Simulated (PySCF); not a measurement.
# C8H7N: a tour of settings, part 2 of 2

PySCF 2.14.0. Atoms count from 0. Earlier steps stand in the parts before.

### Step 6. J couplings: BHandHLYP/cc-pVDZ

What the job is given:

```
{"job": {"kind": "j", "xc": "BHandHLYP", "basis": "cc-pVDZ", "scf": {"conv": 1e-08, "guess": "vsap"}}, "charge": 0, "multiplicity": 1}
N      3.436943    -1.369004     0.919614
C      2.428612    -0.987862     0.529191
C      1.191628    -0.508308     0.033266
C      0.138885    -1.351099    -0.043167
C     -1.131013    -0.926236    -0.695688
C     -1.702079     0.044967     0.291590
C     -1.157310     1.254863     0.468731
C      0.082540     1.687565    -0.111884
C      1.152849     0.892289    -0.321391
H      0.208309    -2.346430     0.372689
H     -0.917688    -0.417723    -1.640573
H     -1.797089    -1.767838    -0.871776
H     -2.573647    -0.256823     0.853245
H     -1.656034     1.973228     1.106184
H      0.197389     2.752335    -0.268466
H      2.090104     1.335020    -0.632978
```

Method: BHandHLYP/cc-pVDZ indirect spin-spin coupling, non-relativistic, gas phase.

Output:

```text
final grid: 138264 points
cycle   1  E = -361.7310764095  dE =  3.530e-01  |g| = 2.625e+00  |ddm| = 9.192e+00
cycle   2  E = -354.3704537048  dE =  7.361e+00  |g| = 4.784e+00  |ddm| = 1.012e+01
cycle   3  E = -363.0489674069  dE = -8.679e+00  |g| = 1.253e+00  |ddm| = 7.524e+00
cycle   4  E = -363.5268788138  dE = -4.779e-01  |g| = 2.944e-01  |ddm| = 2.463e+00
cycle   5  E = -363.5424938757  dE = -1.562e-02  |g| = 1.549e-01  |ddm| = 7.130e-01
cycle   6  E = -363.5475296837  dE = -5.036e-03  |g| = 7.161e-02  |ddm| = 2.941e-01
cycle   7  E = -363.5486482100  dE = -1.119e-03  |g| = 2.358e-02  |ddm| = 1.148e-01
cycle   8  E = -363.5487873080  dE = -1.391e-04  |g| = 8.291e-03  |ddm| = 4.178e-02
cycle   9  E = -363.5488069910  dE = -1.968e-05  |g| = 2.076e-03  |ddm| = 1.683e-02
cycle  10  E = -363.5488082327  dE = -1.242e-06  |g| = 6.287e-04  |ddm| = 4.240e-03
cycle  11  E = -363.5488083568  dE = -1.241e-07  |g| = 2.912e-04  |ddm| = 1.441e-03
cycle  12  E = -363.5488083879  dE = -3.105e-08  |g| = 7.953e-05  |ddm| = 6.241e-04
cycle  13  E = -363.5488083921  dE = -4.194e-09  |g| = 3.365e-05  |ddm| = 2.350e-04
converged SCF energy = -363.5488083921

Indirect spin-spin couplings (Hz)
  i      j    bonds     total        FC       PSO       DSO        SD
  0 N    9 H    4      1.380     1.191     0.133     0.056         -
  0 N   10 H    5     -0.768    -0.785    -0.085     0.102         -
  0 N   12 H    6     -0.267    -0.298    -0.057     0.088         -
  0 N   13 H    6      0.410     0.383    -0.060     0.087         -
  0 N   14 H    5     -0.517    -0.540    -0.075     0.098         -
  0 N   15 H    4      0.675     0.565     0.063     0.047         -
  1 C    9 H    3      8.438     8.233    -0.017     0.222         -
  1 C   10 H    4     -2.517    -2.503     0.136    -0.150         -
  1 C   11 H    4      0.199     0.251     0.171    -0.223         -
  1 C   12 H    5     -1.419    -1.367     0.133    -0.185         -
  1 C   13 H    5      1.873     1.922     0.134    -0.182         -
  1 C   14 H    4     -1.513    -1.470     0.173    -0.216         -
  1 C   15 H    3      4.912     4.733    -0.061     0.240         -
  2 C    9 H    2     -6.439    -4.916    -1.277    -0.247         -
  2 C   10 H    3      6.730     6.861    -0.279     0.148         -
  2 C   11 H    3      6.818     7.043     0.170    -0.395         -
  2 C   12 H    4      2.392     2.459     0.194    -0.261         -
  2 C   13 H    4     -3.741    -3.626     0.138    -0.252         -
  2 C   14 H    3     11.921    12.144     0.173    -0.395         -
  2 C   15 H    2     -3.295    -2.735    -0.466    -0.093         -
  3 C    9 H    1    167.542   167.145    -0.547     0.943         -
  3 C   10 H    2     -7.855    -7.748    -0.070    -0.036         -
  3 C   11 H    2     -4.710    -4.430    -0.176    -0.104         -
  3 C   12 H    3      0.430     0.414     0.191    -0.175         -
  3 C   13 H    4      0.723     0.797     0.236    -0.311         -
  3 C   14 H    4     -3.809    -3.644     0.212    -0.377         -
  3 C   15 H    3      7.240     7.505     0.174    -0.439         -
  4 C    9 H    2      2.542     2.774    -0.012    -0.220         -
  4 C   10 H    1    157.254   155.787     0.454     1.013         -
  4 C   11 H    1    153.851   152.362     0.578     0.911         -
  4 C   12 H    2      3.291     3.468     0.047    -0.224         -
  4 C   13 H    3      6.170     6.424     0.203    -0.457         -
  4 C   14 H    4     -0.414    -0.296     0.187    -0.304         -
  4 C   15 H    4     -0.289    -0.174     0.181    -0.296         -
  5 C    9 H    3      1.091     1.078     0.183    -0.170         -
  5 C   10 H    2     -7.477    -7.420    -0.007    -0.050         -
  5 C   11 H    2     -5.039    -4.842    -0.077    -0.120         -
  5 C   12 H    1    164.008   163.429    -0.311     0.890         -
  5 C   13 H    2     -4.733    -3.075    -1.276    -0.382         -
  5 C   14 H    3      8.142     8.394     0.207    -0.459         -
  5 C   15 H    4     -3.629    -3.468     0.218    -0.380         -
  6 C    9 H    4      2.356     2.425     0.229    -0.298         -
  6 C   10 H    3      6.111     6.308    -0.248     0.051         -
  6 C   11 H    3      5.898     6.175     0.183    -0.460         -
  6 C   12 H    2     -5.344    -3.692    -1.260    -0.392         -
  6 C   13 H    1    160.157   159.139     0.088     0.931         -
  6 C   14 H    2     -3.545    -2.828    -0.498    -0.219         -
  6 C   15 H    3     10.668    10.913     0.198    -0.443         -
  7 C    9 H    4     -5.171    -4.976     0.167    -0.361         -
  7 C   12 H    3     10.606    10.847     0.223    -0.464         -
  7 C   13 H    2     -4.252    -3.574    -0.465    -0.213         -
  7 C   14 H    1    161.669   160.840    -0.080     0.908         -
  7 C   15 H    2     -7.364    -5.762    -1.263    -0.339         -
  8 C    9 H    3      9.295     9.553     0.189    -0.447         -
  8 C   11 H    4     -0.265    -0.120     0.195    -0.341         -
  8 C   12 H    4     -5.252    -5.052     0.162    -0.362         -
  8 C   13 H    3     10.781    11.011     0.187    -0.417         -
  8 C   14 H    2     -7.035    -5.422    -1.287    -0.327         -
  8 C   15 H    1    166.600   165.725    -0.093     0.968         -
  9 H   10 H    3      5.517     6.300     1.497    -2.279         -
  9 H   11 H    3      6.021     5.856     0.075     0.089         -
  9 H   12 H    4      1.303     1.465     0.475    -0.637         -
  9 H   13 H    5     -1.969    -1.514     0.900    -1.355         -
  9 H   14 H    5      1.408     1.997     1.079    -1.667         -
  9 H   15 H    4     -1.475    -0.857     1.190    -1.808         -
 10 H   11 H    2    -11.966   -11.511     1.731    -2.185         -
 10 H   12 H    3      4.369     5.160     1.522    -2.313         -
 10 H   13 H    4     -2.452    -1.863     0.972    -1.561         -
 10 H   14 H    5      0.179     0.411     0.337    -0.569         -
 11 H   12 H    3      5.717     5.557     0.104     0.056         -
 11 H   13 H    4     -0.200     0.360     1.156    -1.716         -
 11 H   14 H    5     -0.603    -0.090     1.053    -1.566         -
 11 H   15 H    5     -0.585    -0.082     1.049    -1.552         -
 12 H   13 H    3      8.600     8.916     0.082    -0.398         -
 12 H   14 H    4     -1.812    -1.205     1.150    -1.757         -
 12 H   15 H    5      1.427     2.013     1.071    -1.657         -
 13 H   14 H    3      5.821     5.817     0.208    -0.204         -
 13 H   15 H    4     -1.977    -1.437     1.076    -1.616         -
 14 H   15 H    3      9.920    10.122    -0.015    -0.187         -
```

Run time: 26 s. Hardware: 1 thread of Intel Xeon Platinum 8488C, shared host; peak memory 0.91 GiB.

The run ended normally, but its values are not to be used for the molecule: the state lies near a triplet instability (lowest triplet Hessian root 0.041 Eh), which can inflate the couplings, so they are set aside.

### Step 7. Results

What follows sums up all 2 parts.

| quantity | value |
| --- | --- |
| lowest singlet (BP86/def2-SVPD) | 4.29 eV (289 nm), f = 0.020 |
| lowest triplet | 3.22 eV |
| surface potential, least and greatest | -1.86 V and 1.13 V |
| property runs in this session | 5, of which 2 failed and 2 gave unsound results |

In words: Single values in the summary come from the first run of each kind that ended normally (BP86/def2-SVPD), which need not be the best level. The lowest singlet, at 4.29 eV, is HOMO−1→LUMO 0.51, HOMO→LUMO+1 0.27 and is weak. The lowest triplet lies 1.08 eV below the lowest singlet (triplets in Tamm-Dancoff, singlets in full TDDFT). At BP86/def2-SVPD, counted by nearest atom on the grid, the HOMO lies on C3, C5, C8 about 18 % each; C7 14 %, the LUMO on C3 27 %; C5, C7 about 14 % each.
